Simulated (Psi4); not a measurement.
**singlet [GaH2O2]− at 4 levels**

Wanted: a comparison of 4 runs (HF/STO-3G, HF/3-21G, TPSSh/def2-SVPD, MP3/def2-SVPD) of singlet [GaH2O2]−. 

The results are computed with Psi4 1.11.

### 1 Starting point

The species is [GaH2O2]− (5 atoms), meant as a singlet with charge -1. As SMILES of the parent species, `[OH][Ga][OH]`. The shape is that of a PBE0-D4/def2-TZVP optimisation. This is one conformer, not always the lowest. That shape belongs to the parent species and isn't relaxed for this state.

Bond lengths: O1–Ga2 1.804 Å, Ga2–O3 1.795 Å, O1–H4 0.960 Å, O3–H5 0.963 Å. Angles: O1–Ga2–O3 114.9°, Ga2–O1–H4 114.9°, Ga2–O3–H5 111.1°.

### 2 Energy and forces at HF/STO-3G (run 1)

run.py

```python
import psi4

psi4.set_memory('1600 MB')
psi4.set_num_threads(1)
psi4.set_output_file('gah2o2.out', False)

molecule = psi4.geometry("""
-1 1
O     -0.370600     0.021600    -1.274400
Ga    -0.311700    -0.753800     0.353600
O      0.618200     0.154900     1.591100
H     -0.867400    -0.464600    -1.936500
H      0.981500     0.968200     1.224700
symmetry c1
no_reorient
no_com
""")

psi4.set_options({
    'basis': 'STO-3G',
    'puream': True,
    'e_convergence': 1e-09,
    'd_convergence': 1e-08,
    'scf_type': 'pk',
})

e_tot, wfn = psi4.gradient("hf", return_wfn=True)
psi4.oeprop(wfn, "DIPOLE", "MULLIKEN_CHARGES", "LOWDIN_CHARGES", title="HF")
print('gradient / Eh bohr^-1')
print(e_tot.np.round(6))
print(f'energy = {wfn.energy():.10f} Eh')
```

The run is started by

```bash
python run.py
```

gah2o2.out:

```text
[...]
  Running in c1 symmetry.
[...]
  Nuclear repulsion =  182.431292115847441
[...]
  Multiplicity = 1
[...]
  Nalpha       = 25
  Nbeta        = 25
[...]
    Number of basis functions: 30
[...]
   @RHF iter   1: -2049.05776115387107   -3.23315e+00   2.26958e-02 ADIIS/DIIS
[...]
   @RHF iter  38: -2049.55140140648791    0.00000e+00   5.76651e-09 DIIS
[...]
  @RHF Final Energy: -2049.55140140648791
   => Energetics <=
    Nuclear Repulsion Energy =            182.4312921158474410
    One-Electron Energy =               -3257.3072506308772063
    Two-Electron Energy =                1025.3245571085417396
    Total Energy =                      -2049.5514014064879120
[...]
  -Total Gradient:
     Atom            X                  Y                   Z
    ------   -----------------  -----------------  -----------------
       1       -0.041569243044    -0.032578515856    -0.070361920437
       2        0.002587224846     0.003278500284     0.002500481679
       3        0.039186546985     0.041421583303     0.045872242110
       4        0.018464651628     0.026066044979     0.009528852604
       5       -0.018669180404    -0.038187612652     0.012460344055
[...]
 Multipole Moments:
 ------------------------------------------------------------------------------------
     Multipole            Electronic (a.u.)      Nuclear  (a.u.)        Total (a.u.)
 ------------------------------------------------------------------------------------
 L = 1.  Multiply by 2.5417464519 to convert [e a0] to [Debye]
 Dipole X            :         14.7803705          -14.3010694            0.4793012
 Dipole Y            :         41.9690237          -40.5387828            1.4302409
 Dipole Z            :        -25.1783581           24.1571250           -1.0212332
 Magnitude           :                                                    1.8216025
[...]
  Mulliken Charges: (a.u.)
   Center  Symbol    Alpha    Beta     Spin     Total
       1     O     4.25982  4.25982  0.00000 -0.51964
       2    GA    15.56959 15.56959  0.00000 -0.13919
       3     O     4.24135  4.24135  0.00000 -0.48270
       4     H     0.45809  0.45809  0.00000  0.08382
       5     H     0.47114  0.47114  0.00000  0.05771
   Total alpha = 25.00000, Total beta = 25.00000, Total charge = -1.00000
  Lowdin Charges: (a.u.)
   Center  Symbol    Alpha    Beta     Spin     Total
       1     O     4.20130  4.20130  0.00000 -0.40260
[...]
```

Standard output:

```text
gradient / Eh bohr^-1
[[-0.041569 -0.032579 -0.070362]
 [ 0.002587  0.003279  0.0025  ]
 [ 0.039187  0.041422  0.045872]
 [ 0.018465  0.026066  0.009529]
 [-0.018669 -0.038188  0.01246 ]]
energy = -2049.5514014065 Eh
```

Wall time 4.2 s (1 thread of Intel Xeon Platinum 8175M at 2.50GHz (Skylake/Cascade Lake), shared host); peak memory 0.19 GiB.

### 3 The energy at HF/3-21G (run 2)

input.json

```json
{
 "schema_name": "qcschema_input",
 "schema_version": 1,
 "molecule": {
  "schema_name": "qcschema_molecule",
  "schema_version": 2,
  "symbols": ["O", "Ga", "O", "H", "H"],
  "geometry": [-0.7003325, 0.04081808, -2.40826697, -0.58902763, -1.42447555, 0.66820716, 1.16822869, 0.29271858, 3.00674324, -1.63914844, -0.87796676, -3.65945464, 1.85476619, 1.82963283, 2.31434758],
  "molecular_charge": -1,
  "molecular_multiplicity": 1,
  "fix_symmetry": "c1",
  "fix_com": true,
  "fix_orientation": true
 },
 "driver": "energy",
 "model": {
  "method": "scf",
  "basis": "3-21G"
 },
 "keywords": {
  "puream": true,
  "e_convergence": 1e-09,
  "d_convergence": 1e-08,
  "scf_type": "pk",
  "scf_properties": ["DIPOLE", "MAYER_INDICES", "LOWDIN_CHARGES"]
 }
}
```

The run is started by

```bash
psi4 --qcschema input.json -n 1 --memory 1600MB
```

stdout:

```text
[...]
  Running in c1 symmetry.
[...]
  Nuclear repulsion =  182.431292315846804
[...]
  Multiplicity = 1
[...]
  Nalpha       = 25
  Nbeta        = 25
[...]
    Number of basis functions: 44
[...]
   @RHF iter   1: -2063.45614157934915   -4.74531e+00   1.76141e-02 DIIS/ADIIS
[...]
   @RHF iter  11: -2063.94310354265008   -2.27374e-12   6.45043e-09 DIIS
[...]
    Orbital Energies [Eh]
    ---------------------
    Doubly Occupied:
       1A   -376.160285     2A    -47.690280     3A    -41.949411
       4A    -41.948290     5A    -41.947870     6A    -20.192595
       7A    -20.179027     8A     -6.078148     9A     -4.154751
      10A     -4.150421    11A     -4.150173    12A     -1.072489
      13A     -1.058523    14A     -0.835565    15A     -0.834229
      16A     -0.833994    17A     -0.830168    18A     -0.825152
      19A     -0.421679    20A     -0.395042    21A     -0.292856
      22A     -0.260871    23A     -0.260237    24A     -0.231605
      25A     -0.023133
[...]
  @RHF Final Energy: -2063.94310354265008
   => Energetics <=
    Nuclear Repulsion Energy =            182.4312923158468038
    One-Electron Energy =               -3259.1952074973069102
    Two-Electron Energy =                1012.8208116388099143
    Total Energy =                      -2063.9431035426500785
[...]
 Multipole Moments:
 ------------------------------------------------------------------------------------
     Multipole            Electronic (a.u.)      Nuclear  (a.u.)        Total (a.u.)
 ------------------------------------------------------------------------------------
 L = 1.  Multiply by 2.5417464519 to convert [e a0] to [Debye]
 Dipole X            :         14.9738616          -14.3010693            0.6727924
 Dipole Y            :         42.3930840          -40.5387827            1.8543013
 Dipole Z            :        -25.3601591           24.1571251           -1.2030340
 Magnitude           :                                                    2.3104921
[...]
```

The result, in JSON:

```text
{
 "driver": "energy",
 "model": {
  "method": "scf",
  "basis": "3-21G"
 },
 "success": true,
 "return_result": -2063.94310354265,
 "properties": {
  "calcinfo_nbasis": 44,
  "calcinfo_nmo": 44,
  "calcinfo_nalpha": 25,
  "calcinfo_nbeta": 25,
  "calcinfo_natom": 5,
  "nuclear_repulsion_energy": 182.4312923158468,
  "return_energy": -2063.94310354265,
  "scf_one_electron_energy": -3259.195207497307,
  "scf_two_electron_energy": 1012.8208116388099,
  "scf_dipole_moment": [0.6727923522374724, 1.854301289074911, -1.2030339927311218],
  "scf_total_energy": -2063.94310354265,
  "scf_iterations": 11
 }
}
```

Run time: 3.6 s. Hardware: 1 thread of Intel Xeon Platinum 8175M at 2.50GHz (Skylake/Cascade Lake), shared host; peak memory 0.2 GiB.

Run 3 isn't shown in full; the table further down has it.

### 4 The energy at MP3/def2-SVPD (run 4)

run.py

```python
import psi4

psi4.set_memory(1600000000)
psi4.set_num_threads(1)
psi4.core.set_output_file('run.log', False)

molecule = psi4.geometry("""
-1 1
O     -0.370600     0.021600    -1.274400
Ga    -0.311700    -0.753800     0.353600
O      0.618200     0.154900     1.591100
H     -0.867400    -0.464600    -1.936500
H      0.981500     0.968200     1.224700
symmetry c1
no_reorient
no_com
""")

options = {'puream': True, 'e_convergence': 1e-09, 'd_convergence': 1e-08, 'scf_type': 'pk', 'num_frozen_docc': 11, 'mp_type': 'conv'}
psi4.set_options(options)

e = psi4.energy('mp3/def2-SVPD', molecule=molecule)
print(f'mp3/def2-SVPD energy: {e:.10f} Eh')
for k, v in sorted(psi4.core.scalar_variables().items()):
    print(f'{k:45s} {v:18.10f}')
```

The run is started by

```bash
python run.py
```

run.log:

```text
[...]
  Running in c1 symmetry.
[...]
  Nuclear repulsion =  182.431292115847441
[...]
  Multiplicity = 1
[...]
  Nalpha       = 25
  Nbeta        = 25
[...]
    Number of basis functions: 100
[...]
   @RHF iter   1: -2072.31945782091316   -3.46244e+00   2.31767e-02 DIIS/ADIIS
[...]
   @RHF iter  13: -2073.83728882411424   -5.45697e-12   5.41253e-09 DIIS
[...]
    Orbital Energies [Eh]
    ---------------------
    Doubly Occupied:
       1A   -378.549619     2A    -47.916574     3A    -42.257645
       4A    -42.256034     5A    -42.255106     6A    -20.348079
       7A    -20.344024     8A     -6.161082     9A     -4.257531
      10A     -4.254043    11A     -4.253379    12A     -1.100226
      13A     -1.094934    14A     -0.967587    15A     -0.965504
      16A     -0.963977    17A     -0.959712    18A     -0.952023
      19A     -0.474670    20A     -0.451435    21A     -0.347272
      22A     -0.317008    23A     -0.306125    24A     -0.285415
      25A     -0.052048
[...]
  @RHF Final Energy: -2073.83728882411424
   => Energetics <=
    Nuclear Repulsion Energy =            182.4312921158474410
    One-Electron Energy =               -3268.3550629011842830
    Two-Electron Energy =                1012.0864819612224892
    Total Energy =                      -2073.8372888241142391
[...]
 Multipole Moments:
 ------------------------------------------------------------------------------------
     Multipole            Electronic (a.u.)      Nuclear  (a.u.)        Total (a.u.)
 ------------------------------------------------------------------------------------
 L = 1.  Multiply by 2.5417464519 to convert [e a0] to [Debye]
 Dipole X            :         14.8908636          -14.3010694            0.5897942
 Dipole Y            :         42.2180231          -40.5387828            1.6792403
 Dipole Z            :        -25.2959777           24.1571250           -1.1388527
 Magnitude           :                                                    2.1129815
[...]
	SCS-MP2 Total Energy (a.u.)        : -2074.43780176293558
	SOS-MP2 Total Energy (a.u.)        : -2074.42145378458144
[...]
	SOS-PI-MP2 Total Energy (a.u.)     : -2074.46638955077105
[...]
	MP2 Total Energy (a.u.)            : -2074.47049771964475
[...]
	SCS-MP3 Total Energy (a.u.)        : -2074.43244351812564
[...]
	MP3 Total Energy (a.u.)            : -2074.44906474040454
[...]
```

It took 17 s on 1 thread of Intel Xeon Platinum 8175M at 2.50GHz (Skylake/Cascade Lake), shared host; peak memory 0.78 GiB.

### 5 The series

```
run            level      task         integration grid   energy (Eh)  HOMO energy (eV)  LUMO energy (eV)  HOMO–LUMO gap (eV)  wall time
  1        HF/STO-3G  gradient                        –  -2049.551401              3.39             14.26               10.87      4.2 s
  2         HF/3-21G    energy                        –  -2063.943104             -0.63              7.69                8.32      3.6 s
  3  TPSSh/def2-SVPD    energy  99 radial × 590 angular  -2076.212161              0.69              4.16                3.47       68 s
  4    MP3/def2-SVPD    energy                        –  -2074.449065             -1.42              5.93                7.35       17 s
```

### 6 Summary of results

| quantity | value |
| --- | --- |
| run 4: total energy | -2074.44906 Eh |
| run 4: HOMO energy (Hartree–Fock orbitals) | -1.42 eV |
| run 4: LUMO energy (Hartree–Fock orbitals) | 5.93 eV |
| run 4: HOMO–LUMO gap (to an unbound level, set by the basis) | 7.35 eV |
| run 4: correlation energy (11 core orbitals frozen) | -611.8 mEh |

Over runs 1, 2, 3 the HOMO–LUMO gap runs from 3.47 eV (TPSSh/def2-SVPD) to 10.87 eV (HF/STO-3G). The two ends differ in method and basis. The empty levels of an anion lie above zero and hang on the basis. In runs 1, 3 the HOMO lies above zero, so the outermost electron may be held by the basis alone. In run 1 the basis is minimal, so the values are rough. All runs together took 93 s, the longest 68 s.
